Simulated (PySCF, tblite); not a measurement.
# C₇H₁₆BFO: geometry, infrared bands and NMR shifts

Aim: predict the infrared bands and NMR shifts of C₇H₁₆BFO (`CBC(C)(C)O[C@@H](C)CF`).

Computed with tblite 0.8.0 and PySCF 2.14.0, with density-fitted response routines of our own, on a single molecule in the gas phase. Atoms are numbered from 0 throughout.

### Step 1. The starting structure

26 atoms, charge 0, multiplicity 1; geometry from: force field or distance geometry start.

Bonds of the start (Å): C0–B1 1.59, B1–C2 1.60, C2–C3 1.51, C2–C4 1.53, C2–O5 1.35, O5–C6 1.37, C6–C7 1.54, C6–C8 1.53, C8–F9 1.37, C0–H10 1.10, C0–H11 1.12, C0–H12 1.11, B1–H13 1.19, C3–H14 1.10, C3–H15 1.11, C3–H16 1.11, C4–H17 1.12, C4–H18 1.12, C4–H19 1.08, C6–H20 1.09, C7–H21 1.11, C7–H22 1.13, C7–H23 1.10, C8–H24 1.12, C8–H25 1.13.

### Step 2. Geometry optimisation with GFN2-xTB

What the job is given:

```
{"job": {"kind": "relax", "xc": "GFN2-xTB", "basis": "xTB"}, "charge": 0, "multiplicity": 1}
C     -2.565000     1.439100    -0.122200
B     -1.345000     0.644600    -0.770200
C     -0.667700    -0.504100     0.121500
C     -0.742800    -1.750600    -0.722200
C     -1.599500    -0.719600     1.314400
O      0.540900    -0.174300     0.616500
C      1.552100     0.132100    -0.255600
C      2.058500     1.540900     0.103600
C      2.712700    -0.795900     0.122600
F      3.812200    -0.609000    -0.673500
H     -2.871200     2.291000    -0.739800
H     -2.210700     1.794500     0.877200
H     -3.446900     0.785000     0.041000
H     -0.703900     1.233400    -1.575400
H     -0.365600    -2.638200    -0.186900
H     -1.823400    -1.947700    -0.900200
H     -0.274400    -1.624000    -1.725900
H     -1.223900    -1.625900     1.854200
H     -1.451200     0.158500     1.992300
H     -2.633900    -0.861800     1.024500
H      1.287400     0.090800    -1.309100
H      1.836100     1.663700     1.188400
H      3.182800     1.598200     0.021100
H      1.590500     2.302000    -0.537600
H      2.387100    -1.868500     0.146600
H      2.943900    -0.531700     1.197400
```

Command:

```bash
> OMP_NUM_THREADS=1 python probes_run.py task.json out
```

One launch serves the whole session: the jobs run in the order shown.

The program printed:

```text
step      E/eV     max force
  0    -901.42963    3.809
  1    -901.85665    1.419
  2    -901.98504    0.797
  3    -902.05696    0.568
  4    -902.12751    0.577
  5    -902.17366    0.469
  6    -902.20616    0.486
  7    -902.23625    0.462
  8    -902.26266    0.369
  9    -902.28119    0.244
 10    -902.29379    0.203
 11    -902.30252    0.204
 12    -902.30966    0.229
 13    -902.31642    0.220
 14    -902.32318    0.245
 15    -902.33018    0.279
 16    -902.33663    0.212
 17    -902.34149    0.141
 18    -902.34509    0.148
 19    -902.34843    0.141
 20    -902.35213    0.147
 21    -902.35592    0.150
 22    -902.35926    0.121
 23    -902.36219    0.131
 24    -902.36495    0.107
 25    -902.36730    0.091
 26    -902.36913    0.075
 27    -902.37057    0.083
 28    -902.37183    0.075
 29    -902.37304    0.079
 30    -902.37427    0.074
 31    -902.37552    0.085
 32    -902.37680    0.084
 33    -902.37819    0.090
 34    -902.37967    0.088
 35    -902.38107    0.083
 36    -902.38220    0.085
 37    -902.38314    0.102
 38    -902.38413    0.101
 39    -902.38529    0.087
 40    -902.38657    0.106
 41    -902.38786    0.088
 42    -902.38925    0.097
 43    -902.39087    0.091
 44    -902.39265    0.112
 45    -902.39422    0.109
 46    -902.39514    0.113
 47    -902.39557    0.100
 48    -902.39655    0.053
 49    -902.39722    0.045
 50    -902.39777    0.041
 51    -902.39817    0.041
 52    -902.39852    0.041
 53    -902.39888    0.042
 54    -902.39930    0.046
 55    -902.39974    0.048
 56    -902.40012    0.035
 57    -902.40042    0.028
 58    -902.40065    0.031
 59    -902.40083    0.026
 60    -902.40096    0.021
 61    -902.40106    0.019
 62    -902.40113    0.017
 63    -902.40121    0.020
 64    -902.40133    0.022
 65    -902.40143    0.022
 66    -902.40153    0.020
 67    -902.40163    0.020
 68    -902.40173    0.025
 69    -902.40184    0.028
 70    -902.40195    0.027
 71    -902.40208    0.021
 72    -902.40220    0.022
 73    -902.40230    0.021
 74    -902.40239    0.019
 75    -902.40249    0.020
 76    -902.40258    0.018
 77    -902.40267    0.020
 78    -902.40277    0.020
 79    -902.40286    0.019
 80    -902.40294    0.018
 81    -902.40302    0.018
 82    -902.40312    0.024
 83    -902.40326    0.032
 84    -902.40347    0.030
 85    -902.40374    0.037
 86    -902.40406    0.037
 87    -902.40441    0.040
 88    -902.40480    0.055
 89    -902.40522    0.048
 90    -902.40558    0.036
 91    -902.40586    0.037
 92    -902.40609    0.034
 93    -902.40635    0.038
 94    -902.40668    0.040
 95    -902.40702    0.042
 96    -902.40737    0.047
 97    -902.40774    0.058
 98    -902.40823    0.039
 99    -902.40859    0.038
100    -902.40894    0.033
101    -902.40919    0.038
102    -902.40946    0.034
103    -902.40966    0.028
104    -902.40982    0.027
105    -902.40994    0.025
106    -902.41007    0.023
107    -902.41019    0.019
108    -902.41029    0.022
109    -902.41037    0.021
110    -902.41046    0.019
111    -902.41058    0.023
112    -902.41072    0.025
113    -902.41082    0.022
114    -902.41089    0.016
115    -902.41094    0.017
116    -902.41100    0.017
117    -902.41107    0.016
118    -902.41112    0.014
119    -902.41117    0.018
120    -902.41125    0.020
121    -902.41136    0.021
122    -902.41149    0.022
123    -902.41161    0.022
124    -902.41172    0.022
125    -902.41186    0.025
126    -902.41204    0.031
127    -902.41227    0.036
128    -902.41253    0.029
129    -902.41280    0.033
130    -902.41307    0.039
131    -902.41335    0.039
132    -902.41365    0.044
133    -902.41394    0.044
134    -902.41424    0.045
135    -902.41456    0.035
136    -902.41484    0.039
137    -902.41493    0.058
138    -902.41518    0.019
139    -902.41528    0.019
140    -902.41540    0.020
141    -902.41550    0.023
142    -902.41565    0.023
143    -902.41583    0.026
144    -902.41607    0.030
145    -902.41638    0.031
146    -902.41670    0.048
147    -902.41715    0.060
148    -902.41769    0.065
149    -902.41821    0.054
150    -902.41873    0.048
151    -902.41930    0.041
152    -902.41969    0.054
153    -902.42025    0.056
154    -902.42103    0.048
155    -902.42154    0.060
156    -902.42194    0.050
157    -902.42248    0.053
158    -902.42356    0.077
159    -902.42447    0.075
160    -902.42552    0.121
161    -902.42678    0.077
162    -902.42850    0.085
163    -902.43093    0.122
164    -902.43274    0.100
165    -902.43408    0.126
166    -902.43710    0.098
167    -902.43927    0.134
168    -902.44259    0.127
169    -902.44566    0.136
170    -902.44817    0.115
171    -902.45039    0.089
172    -902.45281    0.095
173    -902.45370    0.109
174    -902.45356    0.163
175    -902.45589    0.089
176    -902.45681    0.077
177    -902.45822    0.081
178    -902.45945    0.063
179    -902.46035    0.059
180    -902.46137    0.070
181    -902.46240    0.074
182    -902.46366    0.078
183    -902.46466    0.093
184    -902.46542    0.070
185    -902.46614    0.079
186    -902.46739    0.075
187    -902.46842    0.075
188    -902.46979    0.060
189    -902.47067    0.084
190    -902.47150    0.082
191    -902.47225    0.057
192    -902.47364    0.056
193    -902.47493    0.063
194    -902.47574    0.061
195    -902.47647    0.066
196    -902.47711    0.051
197    -902.47774    0.050
198    -902.47828    0.050
199    -902.47881    0.041
200    -902.47926    0.040
201    -902.47964    0.032
202    -902.47993    0.033
203    -902.48025    0.033
204    -902.48059    0.035
205    -902.48099    0.045
206    -902.48142    0.047
207    -902.48181    0.047
208    -902.48215    0.044
209    -902.48252    0.039
210    -902.48303    0.042
211    -902.48342    0.050
212    -902.48395    0.047
213    -902.48439    0.037
214    -902.48480    0.039
215    -902.48516    0.036
216    -902.48545    0.030
217    -902.48568    0.032
218    -902.48592    0.029
219    -902.48622    0.030
220    -902.48653    0.035
221    -902.48679    0.034
222    -902.48700    0.029
223    -902.48721    0.034
224    -902.48744    0.029
225    -902.48769    0.029
226    -902.48789    0.053
227    -902.48811    0.037
228    -902.48838    0.033
229    -902.48900    0.045
230    -902.48943    0.047
231    -902.49011    0.046
232    -902.49052    0.038
233    -902.49087    0.028
234    -902.49118    0.025
235    -902.49146    0.036
236    -902.49168    0.042
237    -902.49183    0.022
238    -902.49195    0.024
239    -902.49207    0.025
240    -902.49223    0.026
241    -902.49236    0.026
242    -902.49249    0.024
243    -902.49264    0.025
244    -902.49281    0.025
245    -902.49295    0.019
246    -902.49304    0.018
247    -902.49311    0.014
248    -902.49317    0.015
249    -902.49322    0.016
250    -902.49325    0.011
251    -902.49328    0.009
```

Run time: 2.4 s. Hardware: 1 thread of Arm Neoverse V1, shared host; peak memory 0.18 GiB.

Step by step: (not every step is listed)

| step | energy from step 0 (eV) | largest force (eV/Å) |
| --- | --- | --- |
| 0 | 0.0000 | 3.8091 |
| 1 | -0.4270 | 1.4193 |
| 2 | -0.5554 | 0.7970 |
| 3 | -0.6273 | 0.5685 |
| 4 | -0.6979 | 0.5775 |
| 5 | -0.7440 | 0.4687 |
| 6 | -0.7765 | 0.4857 |
| 7 | -0.8066 | 0.4618 |
| 8 | -0.8330 | 0.3686 |
| 31 | -0.9459 | 0.0849 |
| 54 | -0.9697 | 0.0460 |
| 77 | -0.9730 | 0.0196 |
| 100 | -0.9793 | 0.0334 |
| 123 | -0.9820 | 0.0218 |
| 146 | -0.9871 | 0.0482 |
| 169 | -1.0160 | 0.1363 |
| 192 | -1.0440 | 0.0561 |
| 215 | -1.0555 | 0.0362 |
| 238 | -1.0623 | 0.0239 |
| 246 | -1.0634 | 0.0177 |
| 247 | -1.0635 | 0.0138 |
| 248 | -1.0635 | 0.0153 |
| 249 | -1.0636 | 0.0161 |
| 250 | -1.0636 | 0.0108 |
| 251 | -1.0637 | 0.0094 |

Close pairs (by a distance rule), those that changed most:

| bond | before (Å) | after (Å) | change (Å) |
| --- | --- | --- | --- |
| C2–O5 | 1.347 | 1.444 | +0.097 |
| C7–H22 | 1.129 | 1.087 | -0.042 |
| O5–C6 | 1.370 | 1.409 | +0.039 |
| C8–H25 | 1.131 | 1.093 | -0.037 |
| C4–H18 | 1.119 | 1.086 | -0.033 |
| C2–C3 | 1.507 | 1.540 | +0.033 |
| C4–H17 | 1.120 | 1.087 | -0.032 |
| C0–H11 | 1.118 | 1.089 | -0.030 |

The final coordinates are the input of the step that follows.

### Step 3. Vibrational analysis with GFN2-xTB

What the job is given:

```
{"job": {"kind": "ir", "xc": "GFN2-xTB", "basis": "xTB"}, "charge": 0, "multiplicity": 1}
C     -2.658150     1.037517    -0.993196
B     -1.319368     1.021595    -0.179717
C     -0.720244    -0.324134     0.437217
C     -0.862539    -1.565595    -0.462316
C     -1.502331    -0.574404     1.743526
O      0.649728    -0.209413     0.877759
C      1.591265     0.250227    -0.064166
C      2.392020     1.408582     0.529760
C      2.535431    -0.902549    -0.441782
F      3.321950    -0.540543    -1.509652
H     -2.418287     1.204481    -2.044719
H     -3.297977     1.870405    -0.706277
H     -3.245750     0.125217    -0.943352
H     -0.767429     2.035132     0.021371
H     -0.415982    -2.428159     0.029202
H     -1.910727    -1.776179    -0.650138
H     -0.368695    -1.410440    -1.419238
H     -1.091174    -1.449578     2.240745
H     -1.397913     0.278509     2.408378
H     -2.555027    -0.738049     1.534601
H      1.085162     0.589097    -0.980132
H      2.815935     1.103908     1.483182
H      3.193223     1.690626    -0.148078
H      1.743845     2.264000     0.696378
H      1.976303    -1.791855    -0.743676
H      3.205684    -1.145786     0.387125
```

The program printed:

```text
mode    cm-1     km/mol
  1      34.8      0.98
  2      60.9      2.79
  3      62.2      1.78
  4      71.6      1.10
  5      94.2      2.44
  6     163.2      0.77
  7     173.0      3.11
  8     196.5      0.73
  9     209.2      1.31
 10     222.2      0.61
 11     245.6      0.86
 12     255.6      3.47
 13     303.9      0.83
 14     318.5      1.77
 15     381.5      7.36
 16     407.3      2.63
 17     442.4      9.49
 18     508.1      0.33
 19     529.8      0.57
 20     616.0      5.04
 21     702.5      1.30
 22     817.6    153.38
 23     858.0      3.54
 24     879.1      5.86
 25     894.4      3.72
 26     916.4      5.99
 27     944.7      5.10
 28     952.0     26.37
 29     994.9     19.47
 30     999.5      3.55
 31    1025.3     23.49
 32    1044.6     90.33
 33    1102.3    160.97
 34    1118.0     82.12
 35    1121.3     20.71
 36    1135.5     53.16
 37    1154.9     21.21
 38    1165.1     24.34
 39    1208.9     26.85
 40    1236.9      6.64
 41    1275.9     16.21
 42    1312.9     16.21
 43    1327.8      3.94
 44    1379.7     32.06
 45    1380.3      5.86
 46    1394.3      8.10
 47    1399.9     10.56
 48    1446.0      2.59
 49    1469.0      0.64
 50    1473.7      4.41
 51    1475.9      3.85
 52    1488.1      0.26
 53    1491.1      0.98
 54    1492.4      3.41
 55    1499.3      5.01
 56    1508.1      3.11
 57    2637.6    113.63
 58    2871.0     45.41
 59    2965.2     28.24
 60    2972.3     27.59
 61    2988.5     13.87
 62    3020.5     20.01
 63    3021.8     20.19
 64    3028.5     35.20
 65    3031.7     36.23
 66    3044.8     12.53
 67    3044.9     17.85
 68    3046.7     13.09
 69    3047.3     25.40
 70    3048.0     11.76
 71    3053.2     24.04
 72    3056.1     72.06
```

Wall time 1.3 s (1 thread of Arm Neoverse V1, shared host); peak memory 0.18 GiB.

Which atoms move in the most intense modes:

| cm⁻¹ | km/mol | atoms |
| --- | --- | --- |
| 818 | 153.4 | B1 31 %, H10 21 %, H13 19 %, C0 12 % |
| 1045 | 90.3 | C8 51 %, F9 37 % |
| 1102 | 161.0 | C6 20 %, B1 13 %, O5 11 % |
| 1118 | 82.1 | C6 26 % |
| 1136 | 53.2 | C6 28 %, H23 10 % |
| 2638 | 113.6 | H13 92 % |
| 2871 | 45.4 | H20 93 % |
| 3056 | 72.1 | H15 67 %, H19 15 % |

(Part 1 of 2 ends here.)
